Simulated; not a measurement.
# BeTe: how the settings move a single-point run

How sensitive is a single-point run of BeTe to its settings? A reference run comes first, then six runs with altered input. The cell is built on a prototype (CsCl type) and needn't be the phase found in nature.

Program: an electronic-structure code. Level of theory: reference: DFT, r2SCAN, plane waves, PAW. These are calculated values, not measurements.

1 further run of the same task is left out (it didn't finish).

## (1) The starting structure

It takes space group Pm-3m (No. 221, cubic). Conventional cell: a = 3.365 Å, b = 3.365 Å, c = 3.365 Å, α = 90.00°, β = 90.00°, γ = 90.00°. Be (site symmetry m-3m) is surrounded by 8 Te at 2.91 Å. Te (site symmetry m-3m) is surrounded by 8 Be at 2.91 Å.

As a file:

```xyz
2
Lattice="3.3651 0.0000 0.0000 0.0000 3.3651 0.0000 0.0000 0.0000 3.3651" Properties=species:S:1:pos:R:3 pbc="T T T"
Be    0.0000    0.0000    0.0000
Te    1.6825    1.6825    1.6825
```

## (2) Reference

The input, input.yaml:

```yaml
crystal:
  lattice:
    - [3.3650594837, 0.0, 0.0]
    - [0.0, 3.3650594837, 0.0]
    - [0.0, 0.0, 3.3650594837]
  atoms:
    - { symbol: Be, position: [0.0, 0.0, 0.0] }
    - { symbol: Te, position: [0.5, 0.5, 0.5] }
kpoints:
  mp_grid: { grid: [6, 6, 6] }
hamiltonian:
  xc: r2scan
scf:
  occupations: { method: fermi_dirac, width: 0.02 }
  n_extra_bands: 4
output:
  forces: true
  stress: true
  eigenvalues: true
  write_density: true
  write_potential: true
  elf: true
  volumetric_format: npy
```

Started as:

```
$ dft run input.yaml --threads 4 --pin off --max-ram 3686MiB --backend cpu --events-out ev --progress --plain --runs-dir out
```

Excerpt of the output:

```text
[...]
Basis set: ecut = 500 eV, 949 PW (Γ), exchange–correlation on 100×100×100 points (64 copies of the dense FFT grid, shifted against one another)
[...]
k-points: 20 of 216
[...]
SCF iter   1: F=—  HF=-7086.444222 eV  |F-HF|=—  |Δ(HF+E_count)|=         —  Δρ=4.44e-3  dr2=1.18e-2  dr2_τ=6.05e-3  ethr=1.77e-3  ⟨swp⟩=7.4  Hψ=1615  notcnv=0
preconditioner: auto → none  [metal: Δε(μ)=0.031 eV  Ē_g=10.014 eV  σ=0.020 eV  W_gap=0.37  n_scr=6 (ndim 8)  ℏωp=17.0 eV  f_vac=0.000  D(μ)=2.13/eV (n_scr^D=18)  sad-step TF]
SCF iter   2: F=—  HF=-7086.469644 eV  |F-HF|=—  |Δ(HF+E_count)|=   2.54e-2  Δρ=3.55e-3  dr2=8.54e-3  dr2_τ=3.26e-5  ethr=6.58e-5  ⟨swp⟩=2.2  Hψ=582  notcnv=0  defer=2
[...]
SCF iter   6: F=—  HF=-7086.469019 eV  |F-HF|=—  |Δ(HF+E_count)|=   1.82e-5  Δρ=1.90e-5  dr2=2.34e-7  dr2_τ=5.19e-9  ethr=4.05e-7  ⟨swp⟩=2.0  Hψ=340  notcnv=0  defer=2
SCF iter   7: F=-7086.469019 eV  HF=-7086.469019 eV  |F-HF|=3.33e-9  |Δ(HF+E_count)|=   1.03e-7  Δρ=7.36e-6  dr2=4.11e-8  dr2_τ=5.37e-10  ethr=5.56e-10  ⟨swp⟩=10.0  Hψ=1786  notcnv=0
[...]
SCF converged after 7 iterations
Free energy (F): -7086.469019 eV
[...]
E sigma→0 (E₀):  -7086.467853 eV
[...]
Fermi energy:    10.649768 eV
[...]
  P = ⅓ Tr σ = -0.3249 GPa (-3.249 kbar)
[...]
```

Run time: 1.9 s. Hardware: 4 threads of Arm Neoverse N1, shared host; peak memory 0.43 GiB.

## (3) Variant: mixing.beta 0.05

input.yaml: that of step 2 with these lines changed.

```diff
@@ -15,2 +15,4 @@
   n_extra_bands: 4
+  mixing: { beta: 0.05 }
+  max_iter: 83
 output:
@@ -19,5 +21 @@
   eigenvalues: true
-  write_density: true
-  write_potential: true
-  elf: true
-  volumetric_format: npy
```

Started as:

```
$ dft run input.yaml --threads 4 --pin off --max-ram 3686MiB --backend cpu --events-out ev --progress --plain --runs-dir out
```

Output (excerpt; [...] marks lines left out):

```text
Warning: RAYON_NUM_THREADS=4 ignored (pool sized by the plan → 4); use --threads N
scf.n_extra_bands = 4 over 9 filled bands (N_el = 18.0): the run solves 13 bands
[...]
Pseudopotentials: kind: paw
Pseudopotential: Be, paw, valence charge 2, recommended cutoff 500 eV (meta_gga), Be.paw
Pseudopotential: Te, paw, valence charge 16, recommended cutoff 500 eV (meta_gga), Te.paw
Functional definition: r2SCAN
[...]
Crystal: 2 atoms, lattice volume = 38.105 Å³
Basis set: ecut = 500 eV, 949 PW (Γ), exchange–correlation on 100×100×100 points (64 copies of the dense FFT grid, shifted against one another)
Bands: 13, of which v1, the nominal top of the filled ones, is band 9 counted from 1 (8 counted from 0)
Symmetry: 48 space group operations
Space group: Pm-3m (ITA 221), of the structure as read, at distance tolerance 3.4e-5 Å
k-points: 20 of 216
[...]
SCF iter   1: F=—  HF=-7086.444222 eV  |F-HF|=—  |Δ(HF+E_count)|=         —  Δρ=4.44e-3  dr2=1.18e-2  dr2_τ=6.05e-3  ethr=1.77e-3  ⟨swp⟩=7.4  Hψ=1615  notcnv=0
[...]
SCF iter  10: F=-7086.469019 eV  HF=-7086.469019 eV  |F-HF|=6.53e-8  |Δ(HF+E_count)|=   1.30e-5  Δρ=6.90e-6  dr2=1.80e-8  dr2_τ=6.55e-10  ethr=5.56e-10  ⟨swp⟩=5.5  Hψ=1434  notcnv=0
[...]
SCF converged after 10 iterations
Free energy (F): -7086.469019 eV
[...]
E sigma→0 (E₀):  -7086.467853 eV
Entropy (-TS):   -0.002331 eV (-1.166 meV/atom)
Fermi energy:    10.649774 eV
[...]
--- Forces (eV/Å), atoms counted from 1 ---
  atom   1  Be    -0.00000000     0.00000000    -0.00000000
  atom   2  Te     0.00000000    -0.00000000     0.00000000
[...]
--- Stress (GPa, compression-positive) ---
       -0.326110       0.000000       0.000000
        0.000000      -0.326110      -0.000000
       -0.000000      -0.000000      -0.326110
  P = ⅓ Tr σ = -0.3261 GPa (-3.261 kbar)
--- Band table (eV; the first three rows and the last of 20) ---
  k-point 0: bands = ["-27.7962", "-27.7962", "-27.7554", "-27.7554", "-27.7554", "-4.1460", "9.2389", "9.2389", "9.2389", "11.4772", "14.9933", "14.9933", "19.5315"]
[...]
```

It took 1.8 s on 4 threads of Arm Neoverse N1, shared host; peak memory 0.42 GiB.

The changed mixing doesn't alter the result here (within 0.5 meV/atom).

## (4) The same system, input altered

input.yaml: that of step 2 with these lines changed.

```diff
@@ -15,2 +15,4 @@
   n_extra_bands: 4
+  mixing: { beta: 1.0 }
+  max_iter: 73
 output:
@@ -19,5 +21 @@
   eigenvalues: true
-  write_density: true
-  write_potential: true
-  elf: true
-  volumetric_format: npy
```

Started as:

```
$ dft run input.yaml --threads 4 --pin off --max-ram 3686MiB --backend cpu --events-out ev --progress --plain --runs-dir out
```

Output (excerpt; [...] marks lines left out):

```text
Warning: RAYON_NUM_THREADS=4 ignored (pool sized by the plan → 4); use --threads N
scf.n_extra_bands = 4 over 9 filled bands (N_el = 18.0): the run solves 13 bands
[...]
Pseudopotentials: kind: paw
Pseudopotential: Be, paw, valence charge 2, recommended cutoff 500 eV (meta_gga), Be.paw
Pseudopotential: Te, paw, valence charge 16, recommended cutoff 500 eV (meta_gga), Te.paw
Functional definition: r2SCAN
[...]
Crystal: 2 atoms, lattice volume = 38.105 Å³
Basis set: ecut = 500 eV, 949 PW (Γ), exchange–correlation on 100×100×100 points (64 copies of the dense FFT grid, shifted against one another)
Bands: 13, of which v1, the nominal top of the filled ones, is band 9 counted from 1 (8 counted from 0)
Symmetry: 48 space group operations
Space group: Pm-3m (ITA 221), of the structure as read, at distance tolerance 3.4e-5 Å
k-points: 20 of 216
[...]
SCF iter   1: F=—  HF=-7086.444222 eV  |F-HF|=—  |Δ(HF+E_count)|=         —  Δρ=4.44e-3  dr2=1.18e-2  dr2_τ=6.05e-3  ethr=1.77e-3  ⟨swp⟩=7.4  Hψ=1615  notcnv=0
[...]
SCF iter   6: F=-7086.469019 eV  HF=-7086.469019 eV  |F-HF|=3.05e-8  |Δ(HF+E_count)|=   1.89e-7  Δρ=6.67e-6  dr2=1.21e-8  dr2_τ=1.93e-10  ethr=5.56e-10  ⟨swp⟩=4.6  Hψ=1282  notcnv=0
[...]
SCF converged after 6 iterations
Free energy (F): -7086.469019 eV
[...]
E sigma→0 (E₀):  -7086.467854 eV
Entropy (-TS):   -0.002330 eV (-1.165 meV/atom)
Fermi energy:    10.649748 eV
[...]
--- Forces (eV/Å), atoms counted from 1 ---
  atom   1  Be    -0.00000000     0.00000000    -0.00000000
  atom   2  Te     0.00000000     0.00000000     0.00000000
[...]
--- Stress (GPa, compression-positive) ---
       -0.327073       0.000000       0.000000
       -0.000000      -0.327073       0.000000
       -0.000000       0.000000      -0.327073
  P = ⅓ Tr σ = -0.3271 GPa (-3.271 kbar)
--- Band table (eV; the first three rows and the last of 20) ---
  k-point 0: bands = ["-27.7960", "-27.7960", "-27.7552", "-27.7552", "-27.7552", "-4.1458", "9.2389", "9.2389", "9.2389", "11.4772", "14.9936", "14.9936", "19.5315"]
[...]
```

Wall time 1.6 s (4 threads of Arm Neoverse N1, shared host); peak memory 0.42 GiB.

## (5) A look at that input

The run converged and reported no error. That alone doesn't make the input a sound one.

The suspect setting: scf.mixing.beta is 1.0. What could go wrong: mixing too aggressive. Here it converged all the same; such a setting changes the road, not the converged state.

To undo it: delete scf.mixing.beta (the default then holds).

With the changed mixing the energy agrees within 0.5 meV/atom.

## (6) Changing settings: ecutwfc 250

input.yaml: that of step 2 with these lines changed.

```diff
@@ -19,5 +19,3 @@
   eigenvalues: true
-  write_density: true
-  write_potential: true
-  elf: true
-  volumetric_format: npy
+basis:
+  ecutwfc: 250
```

Started as:

```
$ dft run input.yaml --threads 4 --pin off --max-ram 3686MiB --backend cpu --events-out ev --progress --plain --runs-dir out
```

Output (excerpt; [...] marks lines left out):

```text
Warning: basis.ecutwfc = 250 eV is below the records' recommended 500 eV, and the density's cutoff is lower with it unless basis.ecutrho_ratio is high enough to keep the records' density cutoff: compare with a run at a higher cutoff
Warning: RAYON_NUM_THREADS=4 ignored (pool sized by the plan → 4); use --threads N
scf.n_extra_bands = 4 over 9 filled bands (N_el = 18.0): the run solves 13 bands
[...]
Pseudopotentials: kind: paw
Pseudopotential: Be, paw, valence charge 2, recommended cutoff 500 eV (meta_gga), Be.paw
Pseudopotential: Te, paw, valence charge 16, recommended cutoff 500 eV (meta_gga), Te.paw
Functional definition: r2SCAN
[...]
Crystal: 2 atoms, lattice volume = 38.105 Å³
Basis set: ecut = 250 eV, 341 PW (Γ), exchange–correlation on 72×72×72 points (64 copies of the dense FFT grid, shifted against one another)
Bands: 13, of which v1, the nominal top of the filled ones, is band 9 counted from 1 (8 counted from 0)
Symmetry: 48 space group operations
Space group: Pm-3m (ITA 221), of the structure as read, at distance tolerance 3.4e-5 Å
k-points: 20 of 216
[...]
SCF iter   1: F=—  HF=-7085.534423 eV  |F-HF|=—  |Δ(HF+E_count)|=         —  Δρ=1.05e-2  dr2=2.57e-2  dr2_τ=1.40e-2  ethr=1.77e-3  ⟨swp⟩=6.0  Hψ=1467  notcnv=0
[...]
SCF iter   7: F=-7085.538619 eV  HF=-7085.538619 eV  |F-HF|=2.86e-8  |Δ(HF+E_count)|=   1.96e-6  Δρ=6.85e-6  dr2=2.39e-8  dr2_τ=4.20e-10  ethr=5.56e-10  ⟨swp⟩=3.6  Hψ=1043  notcnv=0
[...]
SCF converged after 7 iterations
Free energy (F): -7085.538619 eV
[...]
E sigma→0 (E₀):  -7085.537365 eV
Entropy (-TS):   -0.002508 eV (-1.254 meV/atom)
Fermi energy:    10.653742 eV
[...]
--- Forces (eV/Å), atoms counted from 1 ---
  atom   1  Be     0.00000000     0.00000000     0.00000000
  atom   2  Te     0.00000000    -0.00000000     0.00000000
[...]
--- Stress (GPa, compression-positive) ---
       -0.277448       0.000000       0.000000
        0.000000      -0.277448       0.000000
        0.000000       0.000000      -0.277448
  P = ⅓ Tr σ = -0.2774 GPa (-2.774 kbar)
--- Band table (eV; the first three rows and the last of 20) ---
  k-point 0: bands = ["-28.2035", "-28.2035", "-28.1255", "-28.1255", "-28.1255", "-4.1730", "9.2325", "9.2325", "9.2325", "11.4399", "15.0377", "15.0377", "19.5334"]
[...]
```

Run time: 0.98 s. Hardware: 4 threads of Arm Neoverse N1, shared host; peak memory 0.36 GiB.

Changing the cutoff moves the energy by +465.2 meV/atom. The lower cutoff gives the higher energy: the smaller basis describes the state less well. The log warns that the cutoff is under what these potentials recommend, so the shift is basis error.

## (7) Changed: xc pbesol

input.yaml: that of step 2 with these lines changed.

```diff
@@ -11,3 +11,3 @@
 hamiltonian:
-  xc: r2scan
+  xc: pbesol
 scf:
@@ -19,5 +19 @@
   eigenvalues: true
-  write_density: true
-  write_potential: true
-  elf: true
-  volumetric_format: npy
```

Started as:

```
$ dft run input.yaml --threads 4 --pin off --max-ram 3686MiB --backend cpu --events-out ev --progress --plain --runs-dir out
```

Output (excerpt; [...] marks lines left out):

```text
Warning: RAYON_NUM_THREADS=4 ignored (pool sized by the plan → 4); use --threads N
scf.n_extra_bands = 4 over 9 filled bands (N_el = 18.0): the run solves 13 bands
[...]
Pseudopotentials: kind: paw
Pseudopotential: Be, paw, valence charge 2, recommended cutoff 420 eV (normal), Be.paw
Pseudopotential: Te, paw, valence charge 16, recommended cutoff 420 eV (normal), Te.paw
Functional definition: PBEsol
[...]
Crystal: 2 atoms, lattice volume = 38.105 Å³
Basis set: ecut = 420 eV, 739 PW (Γ), exchange–correlation on 48×48×48 points (8 copies of the dense FFT grid, shifted against one another)
Bands: 13, of which v1, the nominal top of the filled ones, is band 9 counted from 1 (8 counted from 0)
Symmetry: 48 space group operations
Space group: Pm-3m (ITA 221), of the structure as read, at distance tolerance 3.4e-5 Å
k-points: 20 of 216
[...]
SCF iter   1: F=—  HF=-6990.503058 eV  |F-HF|=—  |Δ(HF+E_count)|=         —  Δρ=1.75e-3  dr2=1.10e-3  ethr=1.77e-3  ⟨swp⟩=7.6  Hψ=1595  notcnv=0
[...]
SCF iter   6: F=-6990.502232 eV  HF=-6990.502232 eV  |F-HF|=6.28e-11  |Δ(HF+E_count)|=   7.50e-8  Δρ=5.56e-7  dr2=8.41e-11  ethr=5.56e-10  ⟨swp⟩=5.3  Hψ=972  notcnv=0
[...]
SCF converged after 6 iterations
Free energy (F): -6990.502232 eV
[...]
E sigma→0 (E₀):  -6990.500960 eV
Entropy (-TS):   -0.002543 eV (-1.272 meV/atom)
Fermi energy:    10.525530 eV
[...]
--- Forces (eV/Å), atoms counted from 1 ---
  atom   1  Be    -0.00000000     0.00000000     0.00000000
  atom   2  Te     0.00000000    -0.00000000    -0.00000000
[...]
--- Stress (GPa, compression-positive) ---
       -3.313131      -0.000000       0.000000
        0.000000      -3.313131       0.000000
       -0.000000       0.000000      -3.313131
  P = ⅓ Tr σ = -3.3131 GPa (-33.131 kbar)
--- Band table (eV; the first three rows and the last of 20) ---
  k-point 0: bands = ["-26.8853", "-26.8853", "-26.8465", "-26.8465", "-26.8465", "-3.5588", "9.2554", "9.2554", "9.2554", "11.0749", "14.5615", "14.5615", "18.6506"]
[...]
```

Wall time 0.77 s (4 threads of Arm Neoverse N1, shared host); peak memory 0.35 GiB.

A change of functional puts the total energy on another scale; the pressure goes from -0.3 to -3.3 GPa. At this fixed cell a lower pressure means that this functional prefers a smaller volume than the reference.

## (8) Changed: eigensolver.kind dense

input.yaml: that of step 2 with these lines changed.

```diff
@@ -15,2 +15,3 @@
   n_extra_bands: 4
+  eigensolver: { kind: dense }
 output:
@@ -19,5 +20 @@
   eigenvalues: true
-  write_density: true
-  write_potential: true
-  elf: true
-  volumetric_format: npy
```

Started as:

```
$ dft run input.yaml --threads 4 --pin off --max-ram 3686MiB --backend cpu --events-out ev --progress --plain --runs-dir out
```

Output (excerpt; [...] marks lines left out):

```text
Warning: RAYON_NUM_THREADS=4 ignored (pool sized by the plan → 4); use --threads N
scf.n_extra_bands = 4 over 9 filled bands (N_el = 18.0): the run solves 13 bands
[...]
Pseudopotentials: kind: paw
Pseudopotential: Be, paw, valence charge 2, recommended cutoff 500 eV (meta_gga), Be.paw
Pseudopotential: Te, paw, valence charge 16, recommended cutoff 500 eV (meta_gga), Te.paw
Functional definition: r2SCAN
[...]
Crystal: 2 atoms, lattice volume = 38.105 Å³
Basis set: ecut = 500 eV, 949 PW (Γ), exchange–correlation on 100×100×100 points (64 copies of the dense FFT grid, shifted against one another)
Bands: 13, of which v1, the nominal top of the filled ones, is band 9 counted from 1 (8 counted from 0)
Symmetry: 48 space group operations
Space group: Pm-3m (ITA 221), of the structure as read, at distance tolerance 3.4e-5 Å
k-points: 20 of 216
[...]
Eigensolver: Dense (20 Hₖ)
[...]
SCF iter   1: F=—  HF=-7086.444008 eV  |F-HF|=—  |Δ(HF+E_count)|=         —  Δρ=4.41e-3  dr2=1.16e-2  dr2_τ=6.07e-3  ethr=1.00e-1
[...]
SCF iter   6: F=-7086.469019 eV  HF=-7086.469019 eV  |F-HF|=2.06e-8  |Δ(HF+E_count)|=   1.29e-5  Δρ=1.26e-5  dr2=4.38e-8  dr2_τ=1.62e-9  ethr=3.64e-7
[...]
SCF converged after 6 iterations
Free energy (F): -7086.469019 eV
[...]
E sigma→0 (E₀):  -7086.467853 eV
Entropy (-TS):   -0.002333 eV (-1.166 meV/atom)
Fermi energy:    10.649804 eV
[...]
--- Forces (eV/Å), atoms counted from 1 ---
  atom   1  Be    -0.00000000     0.00000000    -0.00000000
  atom   2  Te    -0.00000000     0.00000000    -0.00000000
[...]
--- Stress (GPa, compression-positive) ---
       -0.325475       0.000000       0.000000
        0.000000      -0.325475       0.000000
        0.000000       0.000000      -0.325475
  P = ⅓ Tr σ = -0.3255 GPa (-3.255 kbar)
--- Band table (eV; the first three rows and the last of 20) ---
  k-point 0: bands = ["-27.7963", "-27.7963", "-27.7554", "-27.7554", "-27.7554", "-4.1459", "9.2388", "9.2388", "9.2388", "11.4772", "14.9937", "14.9937", "19.5314"]
[...]
```

Wall time 54 s (4 threads of Arm Neoverse N1, shared host); peak memory 0.91 GiB.

Same state: the changed solver leaves the energy within 0.5 meV/atom.

## (9) Changing settings: pseudopotentials.kind nc

input.yaml: that of step 2 with these lines changed.

```diff
@@ -12,2 +12,3 @@
   xc: r2scan
+  pseudopotentials: { kind: nc }
 scf:
@@ -19,5 +20 @@
   eigenvalues: true
-  write_density: true
-  write_potential: true
-  elf: true
-  volumetric_format: npy
```

Started as:

```
$ dft run input.yaml --threads 4 --pin off --max-ram 3686MiB --backend cpu --events-out ev --progress --plain --runs-dir out
```

Output (excerpt; [...] marks lines left out):

```text
Warning: RAYON_NUM_THREADS=4 ignored (pool sized by the plan → 4); use --threads N
scf.n_extra_bands = 4 over 10 filled bands (N_el = 20.0): the run solves 14 bands
[...]
Pseudopotentials: kind: nc
Pseudopotential: Be, nc, valence charge 4, recommended cutoff 1520.19 eV (normal), Be.nc.paw
Pseudopotential: Te, nc, valence charge 16, recommended cutoff 1230 eV (normal), Te.nc.paw
Functional definition: r2SCAN
[...]
Crystal: 2 atoms, lattice volume = 38.105 Å³
Basis set: ecut = 1520.19 eV, 5137 PW (Γ), exchange–correlation on 180×180×180 points (64 copies of the dense FFT grid, shifted against one another)
Bands: 14, of which v1, the nominal top of the filled ones, is band 10 counted from 1 (9 counted from 0)
Symmetry: 48 space group operations
Space group: Pm-3m (ITA 221), of the structure as read, at distance tolerance 3.4e-5 Å
k-points: 20 of 216
[...]
SCF iter   1: F=—  HF=-3282.384540 eV  |F-HF|=—  |Δ(HF+E_count)|=         —  Δρ=1.81e-2  dr2=2.00e-1  dr2_τ=8.58e-2  ethr=9.73e-4  ⟨swp⟩=2.1  Hψ=3126  notcnv=0
[...]
SCF iter   7: F=-3282.373236 eV  HF=-3282.373236 eV  |F-HF|=2.27e-11  |Δ(HF+E_count)|=   2.11e-7  Δρ=4.52e-6  dr2=5.74e-9  dr2_τ=5.45e-9  ethr=5.00e-10  ⟨swp⟩=10.2  Hψ=1913  notcnv=0
[...]
SCF converged after 7 iterations
Free energy (F): -3282.373236 eV
[...]
E sigma→0 (E₀):  -3282.372095 eV
Entropy (-TS):   -0.002281 eV (-1.141 meV/atom)
Fermi energy:    10.888363 eV
[...]
--- Forces (eV/Å), atoms counted from 1 ---
  atom   1  Be    -0.00000000    -0.00000000    -0.00000000
  atom   2  Te     0.00000000     0.00000000     0.00000000
[...]
--- Stress (GPa, compression-positive) ---
       -0.298874      -0.000000       0.000000
        0.000000      -0.298874       0.000000
        0.000000      -0.000000      -0.298874
  P = ⅓ Tr σ = -0.2989 GPa (-2.989 kbar)
--- Band table (eV; the first three rows and the last of 20) ---
  k-point 0: bands = ["-93.9556", "-27.5721", "-27.5721", "-27.5306", "-27.5306", "-27.5306", "-3.9034", "9.4768", "9.4768", "9.4768", "11.7281", "15.2347", "15.2347", "19.7768"]
[...]
```

Wall time 5.6 s (4 threads of Arm Neoverse N1, shared host); peak memory 0.82 GiB.

Total energies don't compare across a change of potentials; pressure, gap, moments and forces, where computed, barely move. The two sets of potentials agree on what can be compared.

## (10) All runs together

```
                        run     ending    energy change  pressure (GPa)  gap (eV)  force (eV/Å)  cycles    time
                  reference  converged                0            -0.3      0.00          0.00       7   1.9 s
        1: mixing.beta 0.05  converged     0.0 meV/atom            -0.3      0.00          0.00      10   1.8 s
         2: mixing.beta 1.0  converged     0.0 meV/atom            -0.3      0.00          0.00       6   1.6 s
             3: ecutwfc 250  converged  +465.2 meV/atom            -0.3      0.00          0.00       7  0.98 s
               4: xc pbesol  converged   not comparable            -3.3      0.00          0.00       6  0.77 s
  5: eigensolver.kind dense  converged     0.0 meV/atom            -0.3      0.00          0.00       6    54 s
6: pseudopotentials.kind nc  converged   not comparable            -0.3      0.00          0.00       7   5.6 s
```

Times don't compare one to one where runs were asked for different outputs or read a saved state (see the inputs); cycles may leave out searches for a lower state.

Residual by cycle in the longest SCF loop of each run; runs are numbered as in the table. The quantity is the density residual dr2, in eV.

```
cycle  reference    run 1    run 2    run 3    run 4    run 5    run 6
    1     0.0118   0.0118   0.0118   0.0257   0.0011   0.0116      0.2
    2    0.00854   0.0173  0.00255  0.00663   1.0e-4  0.00876   0.0371
    3     7.3e-4    0.014   8.7e-4  0.00347   3.6e-5  0.00101  0.00395
    4     7.1e-4  0.00186   4.2e-5   6.4e-5   1.3e-6   9.7e-4   3.9e-4
    5     7.3e-5   0.0021   3.0e-6   8.6e-6   1.6e-7   6.6e-5   1.6e-5
    6     2.3e-7  0.00138   1.2e-8   1.4e-6  8.4e-11   4.4e-8   1.3e-6
    7     4.1e-8  0.00101        -   2.4e-8        -        -   5.7e-9
    8          -   8.7e-5        -        -        -        -        -
    9          -   9.2e-6        -        -        -        -        -
   10          -   1.8e-8        -        -        -        -        -
```

**Reading.** Of the converged runs whose energies compare with the reference's, «ecutwfc 250» moves the energy most (+465.2 meV/atom). Run 3 ran under the cutoff that the potentials recommend, as the log warns, so basis error is mixed into its values, and swamps them where the cutoff is far short. Of the variants the dearest is «eigensolver.kind dense» (54 s), the cheapest «xc pbesol» (0.77 s), on a shared host.
